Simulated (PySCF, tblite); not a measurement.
# C4H11F2PSi2: geometry, infrared bands and NMR shifts

What infrared bands and NMR shifts should C4H11F2PSi2 (`FC[C@@H]1C[C@H]1[SiH2]P[SiH2]F`) show?

Computed with tblite 0.8.0 and PySCF 2.14.0, with density-fitted response routines of our own, on a single molecule in the gas phase. Atoms count from 0, in the outputs and in this text.

### 1 Starting geometry

20 atoms, charge 0, multiplicity 1; geometry from: force field or distance geometry start.

Bonds of the start (Å): F0–C1 1.37, C1–C2 1.52, C2–C3 1.54, C3–C4 1.54, C4–Si5 1.87, Si5–P6 2.17, P6–Si7 2.18, Si7–F8 1.69, C4–C2 1.48, C1–H9 1.12, C1–H10 1.12, C2–H11 1.10, C3–H12 1.11, C3–H13 1.09, C4–H14 1.10, Si5–H15 1.48, Si5–H16 1.48, P6–H17 1.44, Si7–H18 1.46, Si7–H19 1.45.

### 2 Geometry optimisation with GFN2-xTB

What the job is given:

```
{"job": {"kind": "relax", "xc": "GFN2-xTB", "basis": "xTB"}, "charge": 0, "multiplicity": 1}
F     -4.251800    -0.655100     0.082600
C     -2.980000    -1.161200     0.014400
C     -1.924200    -0.109000     0.323100
C     -2.017300     1.043600    -0.690300
C     -0.852100     0.036300    -0.683500
Si     0.734500     0.921800    -0.258000
P      2.437600    -0.288400    -0.845200
Si     4.147300    -0.245300     0.506600
F      4.559500     1.372200     0.785000
H     -2.844000    -2.057300     0.669200
H     -2.861300    -1.491400    -1.052300
H     -1.783500     0.146100     1.387200
H     -1.832200     2.031200    -0.220000
H     -2.636100     0.925300    -1.582600
H     -0.798400    -0.707400    -1.488500
H      0.766600     1.379300     1.149000
H      0.767600     2.142600    -1.094800
H      2.137600    -1.559700    -1.458000
H      5.292300    -0.839800    -0.167200
H      3.932900    -0.873200     1.800900
```

On the command line:

```sh
OMP_NUM_THREADS=1 python probes_run.py task.json out
```

The driver reads the jobs from task.json and runs them one after another.

The log of the run:

```text
step      E/eV     max force
  0    -806.06619    1.971
  1    -806.32484    1.256
  2    -806.50098    1.344
  3    -806.57955    1.244
  4    -806.79138    1.015
  5    -806.84648    0.707
  6    -806.92798    0.424
  7    -806.94344    0.316
  8    -806.96689    0.280
  9    -806.97969    0.268
 10    -806.99269    0.248
 11    -807.00579    0.271
 12    -807.02247    0.277
 13    -807.03773    0.340
 14    -807.05020    0.354
 15    -807.05966    0.248
 16    -807.06743    0.232
 17    -807.07396    0.267
 18    -807.07951    0.171
 19    -807.08547    0.163
 20    -807.09254    0.171
 21    -807.09868    0.181
 22    -807.10446    0.178
 23    -807.10996    0.151
 24    -807.11508    0.150
 25    -807.11925    0.124
 26    -807.12228    0.118
 27    -807.12479    0.122
 28    -807.12781    0.140
 29    -807.13173    0.144
 30    -807.13641    0.155
 31    -807.14135    0.199
 32    -807.14584    0.184
 33    -807.14939    0.132
 34    -807.15236    0.123
 35    -807.15532    0.127
 36    -807.15853    0.135
 37    -807.16164    0.119
 38    -807.16390    0.086
 39    -807.16518    0.066
 40    -807.16590    0.058
 41    -807.16641    0.048
 42    -807.16684    0.049
 43    -807.16726    0.054
 44    -807.16771    0.049
 45    -807.16818    0.047
 46    -807.16859    0.048
 47    -807.16894    0.041
 48    -807.16926    0.047
 49    -807.16965    0.054
 50    -807.17013    0.049
 51    -807.17067    0.053
 52    -807.17122    0.055
 53    -807.17177    0.064
 54    -807.17228    0.061
 55    -807.17268    0.043
 56    -807.17299    0.039
 57    -807.17325    0.032
 58    -807.17350    0.041
 59    -807.17376    0.041
 60    -807.17404    0.033
 61    -807.17438    0.046
 62    -807.17479    0.068
 63    -807.17523    0.069
 64    -807.17559    0.046
 65    -807.17588    0.038
 66    -807.17613    0.058
 67    -807.17641    0.064
 68    -807.17674    0.052
 69    -807.17710    0.046
 70    -807.17737    0.039
 71    -807.17760    0.036
 72    -807.17777    0.028
 73    -807.17792    0.025
 74    -807.17807    0.027
 75    -807.17827    0.037
 76    -807.17854    0.042
 77    -807.17882    0.035
 78    -807.17910    0.032
 79    -807.17935    0.035
 80    -807.17959    0.037
 81    -807.17979    0.036
 82    -807.17991    0.028
 83    -807.18004    0.028
 84    -807.18016    0.025
 85    -807.18029    0.028
 86    -807.18037    0.026
 87    -807.18046    0.018
 88    -807.18052    0.016
 89    -807.18056    0.015
 90    -807.18059    0.014
 91    -807.18063    0.015
 92    -807.18068    0.021
 93    -807.18075    0.021
 94    -807.18082    0.017
 95    -807.18087    0.014
 96    -807.18092    0.015
 97    -807.18098    0.019
 98    -807.18107    0.019
 99    -807.18116    0.017
100    -807.18123    0.017
101    -807.18128    0.016
102    -807.18133    0.017
103    -807.18140    0.017
104    -807.18148    0.017
105    -807.18154    0.019
106    -807.18159    0.019
107    -807.18164    0.016
108    -807.18172    0.023
109    -807.18184    0.024
110    -807.18196    0.021
111    -807.18205    0.017
112    -807.18212    0.018
113    -807.18219    0.020
114    -807.18232    0.030
115    -807.18251    0.041
116    -807.18280    0.046
117    -807.18313    0.046
118    -807.18342    0.036
119    -807.18358    0.054
120    -807.18378    0.041
121    -807.18397    0.027
122    -807.18424    0.027
123    -807.18452    0.034
124    -807.18488    0.043
125    -807.18520    0.043
126    -807.18545    0.032
127    -807.18564    0.040
128    -807.18588    0.040
129    -807.18606    0.042
130    -807.18621    0.023
131    -807.18630    0.021
132    -807.18638    0.021
133    -807.18646    0.024
134    -807.18654    0.022
135    -807.18657    0.011
136    -807.18659    0.010
```

Along the way: (not every step is listed)

```csv
step,energy from step 0 (eV),largest force (eV/Å)
0,0.0000,1.9714
1,-0.2586,1.2557
2,-0.4348,1.3439
3,-0.5134,1.2438
4,-0.7252,1.0150
5,-0.7803,0.7068
6,-0.8618,0.4243
7,-0.8773,0.3161
8,-0.9007,0.2805
20,-1.0263,0.1712
32,-1.0797,0.1838
44,-1.1015,0.0493
56,-1.1068,0.0394
68,-1.1105,0.0519
80,-1.1134,0.0374
92,-1.1145,0.0213
104,-1.1153,0.0165
116,-1.1166,0.0458
128,-1.1197,0.0404
131,-1.1201,0.0206
132,-1.1202,0.0209
133,-1.1203,0.0241
134,-1.1204,0.0220
135,-1.1204,0.0114
136,-1.1204,0.0098
```

Distances of close pairs at the start and the end, largest changes first:

```csv
bond,before (Å),after (Å),change (Å)
Si7–F8,1.692,1.609,-0.084
Si5–P6,2.170,2.239,+0.069
P6–H17,1.443,1.382,-0.061
C2–C3,1.538,1.493,-0.045
P6–Si7,2.180,2.221,+0.041
C3–C4,1.540,1.503,-0.037
C3–H12,1.109,1.079,-0.030
C1–H10,1.123,1.095,-0.028
```

The next job starts from the end point, and lists it.

### 3 Vibrational analysis with GFN2-xTB

What the job is given:

```
{"job": {"kind": "ir", "xc": "GFN2-xTB", "basis": "xTB"}, "charge": 0, "multiplicity": 1}
F     -4.093880    -1.041502     0.558316
C     -2.893887    -1.215745    -0.095642
C     -1.983370    -0.042907     0.149596
C     -2.019019     1.134972    -0.766606
C     -0.838241     0.205580    -0.794581
Si     0.820226     0.799624    -0.122787
P      2.378425    -0.508774    -1.056883
Si     4.063489    -0.166141     0.349346
F      4.554657     1.342453     0.084183
H     -2.466286    -2.147909     0.292809
H     -3.130799    -1.328848    -1.158662
H     -1.817648     0.151401     1.202276
H     -1.884888     2.116324    -0.338734
H     -2.707955     1.114744    -1.598213
H     -0.795785    -0.463519    -1.647597
H      0.791579     0.758853     1.349169
H      1.099982     2.175586    -0.543289
H      1.971709    -1.689577    -0.464864
H      5.195392    -1.013571     0.006215
H      3.751150    -0.170368     1.773521
```

The log of the run:

```text
mode    cm-1     km/mol
  1      -6.8      2.24
  2      17.7      1.27
  3      31.7      2.20
  4      61.3      5.47
  5      69.0      1.74
  6     102.4      2.28
  7     163.9      2.03
  8     175.9      3.13
  9     185.8      6.45
 10     288.0      0.37
 11     361.6      5.10
 12     404.2     46.19
 13     445.6     23.33
 14     459.9     12.99
 15     498.4     44.74
 16     509.0    106.14
 17     563.4      8.50
 18     572.2     25.44
 19     640.4    140.71
 20     684.8    220.75
 21     701.4    337.00
 22     717.9    120.11
 23     748.7     67.87
 24     766.6    184.69
 25     781.5    244.99
 26     823.4    229.53
 27     866.6     12.60
 28     885.5      4.75
 29     925.3      4.12
 30     977.5     22.17
 31    1019.2     53.37
 32    1045.0     13.14
 33    1062.3     72.40
 34    1072.0      5.48
 35    1097.5      0.22
 36    1154.1     10.38
 37    1207.0      4.95
 38    1236.4      0.98
 39    1260.0     12.18
 40    1320.0     20.85
 41    1408.8      2.08
 42    1446.2      0.47
 43    1478.4      3.57
 44    2167.8    205.71
 45    2238.7    148.65
 46    2285.6    247.66
 47    2316.2    188.06
 48    2324.2    172.42
 49    2925.2     32.94
 50    2946.8     23.25
 51    3021.3     25.60
 52    3051.1     22.71
 53    3085.0     25.97
 54    3101.3     28.63
```

Which atoms move in the most intense modes:

```csv
cm⁻¹,km/mol,atoms
685,220.8,"H15 24 %, H16 23 %, H17 16 %, H19 15 %"
701,337.0,"H19 23 %, H18 18 %, H16 15 %, H17 12 %"
767,184.7,"H18 30 %, H19 30 %, H17 28 %"
782,245.0,"H15 44 %, H16 42 %"
823,229.5,"F8 54 %, Si7 41 %"
2168,205.7,H15 96 %
2286,247.7,H19 93 %
2316,188.1,"H18 68 %, H17 26 %"
```

### 4 Nuclear shieldings: PBE0/pcSseg-1

Same as in step 3 but for these lines:

```diff
@@ -1,2 +1,2 @@
-{"job": {"kind": "ir", "xc": "GFN2-xTB", "basis": "xTB"}, "charge": 0, "multiplicity": 1}
+{"job": {"kind": "nmr", "xc": "PBE0", "basis": "pcSseg-1"}, "charge": 0, "multiplicity": 1}
 F     -4.093880    -1.041502     0.558316
```

With the program's defaults for keys left out, this is: GIAO PBE0/pcSseg-1 NMR shielding, non-relativistic, gas phase.

The log of the run:

```text
coarse grid: 18208 points
cycle   1  E = -1278.1188964423  dE =  9.186e-01  |g| = 7.247e-01  |ddm| = 3.991e+00
cycle   2  E = -1278.0317714333  dE =  8.713e-02  |g| = 1.068e+00  |ddm| = 1.366e+00
cycle   3  E = -1278.2118956317  dE = -1.801e-01  |g| = 6.939e-02  |ddm| = 8.220e-01
cycle   4  E = -1278.2125485093  dE = -6.529e-04  |g| = 3.830e-02  |ddm| = 9.321e-02
cycle   5  E = -1278.2128306200  dE = -2.821e-04  |g| = 5.971e-03  |ddm| = 3.662e-02
cycle   6  E = -1278.2128365771  dE = -5.957e-06  |g| = 2.311e-03  |ddm| = 6.848e-03
final grid: 162912 points
cycle   7  E = -1278.2773919901  dE = -4.484e-05  |g| = 8.160e-03  |ddm| = 3.321e-02
cycle   8  E = -1278.2773808425  dE =  1.115e-05  |g| = 1.063e-02  |ddm| = 1.908e-02
cycle   9  E = -1278.2774089393  dE = -2.810e-05  |g| = 8.900e-04  |ddm| = 1.084e-02
cycle  10  E = -1278.2774090633  dE = -1.240e-07  |g| = 2.686e-04  |ddm| = 1.045e-03
cycle  11  E = -1278.2774090754  dE = -1.206e-08  |g| = 6.070e-05  |ddm| = 2.785e-04
cycle  12  E = -1278.2774090761  dE = -7.099e-10  |g| = 1.949e-05  |ddm| = 6.730e-05
converged SCF energy = -1278.2774090761

GIAO shielding tensors (ppm)
atom      isotropic    diamagn.    paramagn.     s11        s22        s33       span
  0 F      408.841     465.802     -56.961    369.237    401.817    455.470     86.234
  1 C       95.181     242.804    -147.623     56.262     83.578    145.702     89.440
  2 C      162.527     250.150     -87.623    124.503    159.699    203.379     78.876
  3 C      171.270     256.413     -85.143    143.333    165.309    205.168     61.835
  4 C      189.513     253.615     -64.102    169.334    177.777    221.426     52.093
  5 Si     378.575     882.429    -503.854    337.927    360.786    437.011     99.084
  6 P      628.879     971.134    -342.255    541.094    618.720    726.823    185.728
  7 Si     328.656     876.694    -548.038    263.551    324.511    397.905    134.354
  8 F      404.120     465.722     -61.602    352.548    425.746    434.068     81.520
  9 H       26.451      29.609      -3.158     20.650     28.804     29.901      9.251
 10 H       27.960      29.471      -1.511     22.734     29.496     31.650      8.916
 11 H       30.462      32.629      -2.167     24.187     29.398     37.800     13.613
 12 H       30.982      32.605      -1.623     24.892     28.305     39.749     14.857
 13 H       30.759      32.513      -1.754     25.279     26.968     40.031     14.752
 14 H       32.272      34.287      -2.015     24.330     31.647     40.840     16.511
 15 H       27.280      31.994      -4.714     22.797     27.483     31.561      8.764
 16 H       27.219      30.978      -3.759     22.526     26.990     32.141      9.615
 17 H       31.579      33.645      -2.066     25.473     29.301     39.963     14.491
 18 H       25.921      26.966      -1.045     22.154     24.089     31.520      9.366
 19 H       25.864      28.672      -2.808     22.179     24.952     30.461      8.282
```

Wall time 79 s (1 thread of Arm Neoverse V1, shared host); peak memory 1.1 GiB.

Shifts follow as δ = σ(reference) − σ, with reference shieldings (ppm) from runs at the same level and on the same kind of geometry: ¹H TMS 31.72, ¹³C TMS 186.9, ²⁹Si TMS 349.2, ¹⁹F CFCl3 170.9, ³¹P H3PO4 318.4. The references are single molecules in the gas phase, so shifts against H2O, NH3, PH3, H3PO4 or CFCl3 are not on the usual liquid scales and can be off by tens of ppm.

```csv
atoms,environment,σ (ppm),δ (ppm),δ scaled to CDCl3
C1,sp3 CH2 bonded to F,95.2,91.7,87.6
C2,three-membered-ring carbon,162.5,24.4,21.9
C3,three-membered-ring carbon,171.3,15.7,13.4
C4,three-membered-ring carbon,189.5,-2.6,-4.4
H19,"hydrogen on a silicon bonded to F, P",25.86,5.85,–
H18,"hydrogen on a silicon bonded to F, P",25.92,5.80,–
H9,hydrogen on an sp3 CH2 bonded to F,26.45,5.27,5.07
H16,"hydrogen on a silicon bonded to C, P",27.22,4.50,–
H15,"hydrogen on a silicon bonded to C, P",27.28,4.44,–
H10,hydrogen on an sp3 CH2 bonded to F,27.96,3.76,3.65
H11,hydrogen on a three-membered-ring carbon,30.46,1.26,1.29
H13,hydrogen on a three-membered-ring carbon,30.76,0.96,1.01
H12,hydrogen on a three-membered-ring carbon,30.98,0.73,0.80
H17,hydrogen on a phosphorus bonded to 2 Si,31.58,0.14,–
H14,hydrogen on a three-membered-ring carbon,32.27,-0.56,-0.42
F8,fluorine bonded to Si,404.1,-233.2,–
F0,fluorine on an sp3 carbon,408.8,-237.9,–
Si7,"silicon bonded to F, P, 2 H",328.7,20.5,–
Si5,"silicon bonded to C, P, 2 H",378.6,-29.4,–
P6,"phosphorus bonded to 2 Si, H",628.9,-310.5,–
```

The scaled column applies a straight-line fit of computed shieldings to shifts measured in CDCl3, and one for carbons that bear F (root-mean-square error 0.16 ppm for H, 1.9 ppm for C).

Charges from the same density, by scheme (e):

```csv
atoms,Mulliken,IAO,Hirshfeld,ESP fit
F0,-0.34,-0.33,-0.13,-0.24
C1,0.27,0.05,0.03,0.02
C2,-0.33,-0.14,-0.05,-0.02
C3,-0.13,-0.28,-0.08,-0.36
C4,-0.50,-0.42,-0.13,-0.35
Si5,0.55,0.59,0.29,0.48
P6,-0.42,-0.24,-0.07,-0.44
Si7,0.79,0.93,0.37,0.70
F8,-0.43,-0.54,-0.21,-0.31
```

Mayer bond orders: F0–C1 0.89, C1–C2 1.04, C2–C3 0.94, C3–C4 0.95, C4–Si5 0.85, Si5–P6 0.94, P6–Si7 0.96, Si7–F8 0.90, C4–C2 0.90.

Ring of atoms C2, C3, C4: NICS(0) -44.9, NICS(1) -8.7, NICS(1)zz -22.4 ppm (means of both faces).

In rings of three or four atoms NICS is ruled by the nearby σ bonds, so it says little on aromaticity.

### 5 What came out

| quantity | value |
| --- | --- |
| strongest single infrared mode (GFN2-xTB) | 701 cm⁻¹, 337 km/mol |
| zero-point energy (GFN2-xTB) | 85.3 kcal/mol |
| ¹³C shifts against TMS (PBE0/pcSseg-1) | 91.7, 24.4, 15.7, -2.6 ppm |
| ¹H shifts against TMS (PBE0/pcSseg-1) | 5.85, 5.80, 5.27, 4.50, 4.44, 3.76, 1.26, 0.96, 0.73, 0.14, -0.56 ppm |
| ¹⁹F shifts against CFCl3 (PBE0/pcSseg-1) | -233.2, -237.9 ppm |
| ²⁹Si shifts against TMS (PBE0/pcSseg-1) | 20.5, -29.4 ppm |
| ³¹P shifts against H3PO4 (PBE0/pcSseg-1) | -310.5 ppm |

**Reading.** Over 136 steps the energy fell by 1.120 eV; of the close pairs, Si7–F8 changed most, 1.692 to 1.609 Å. The lowest mode is slightly imaginary (7i cm⁻¹), a soft motion within the noise of the Hessian, so the minimum is not strictly shown. The strongest single mode, at 701 cm⁻¹, is spread over several atoms, H19, H18, H16, H17 among them. GFN2-xTB is a fitted tight-binding method: band positions and strengths are rough. Its intensities can rank the bands wrongly. The most deshielded carbon is C1 (sp3 CH2 bonded to F), at 91.7 ppm: pulled downfield by the heteroatom. At PBE0/pcSseg-1: The largest span, 186 ppm, is at P6, where the paramagnetic term is -342 ppm.
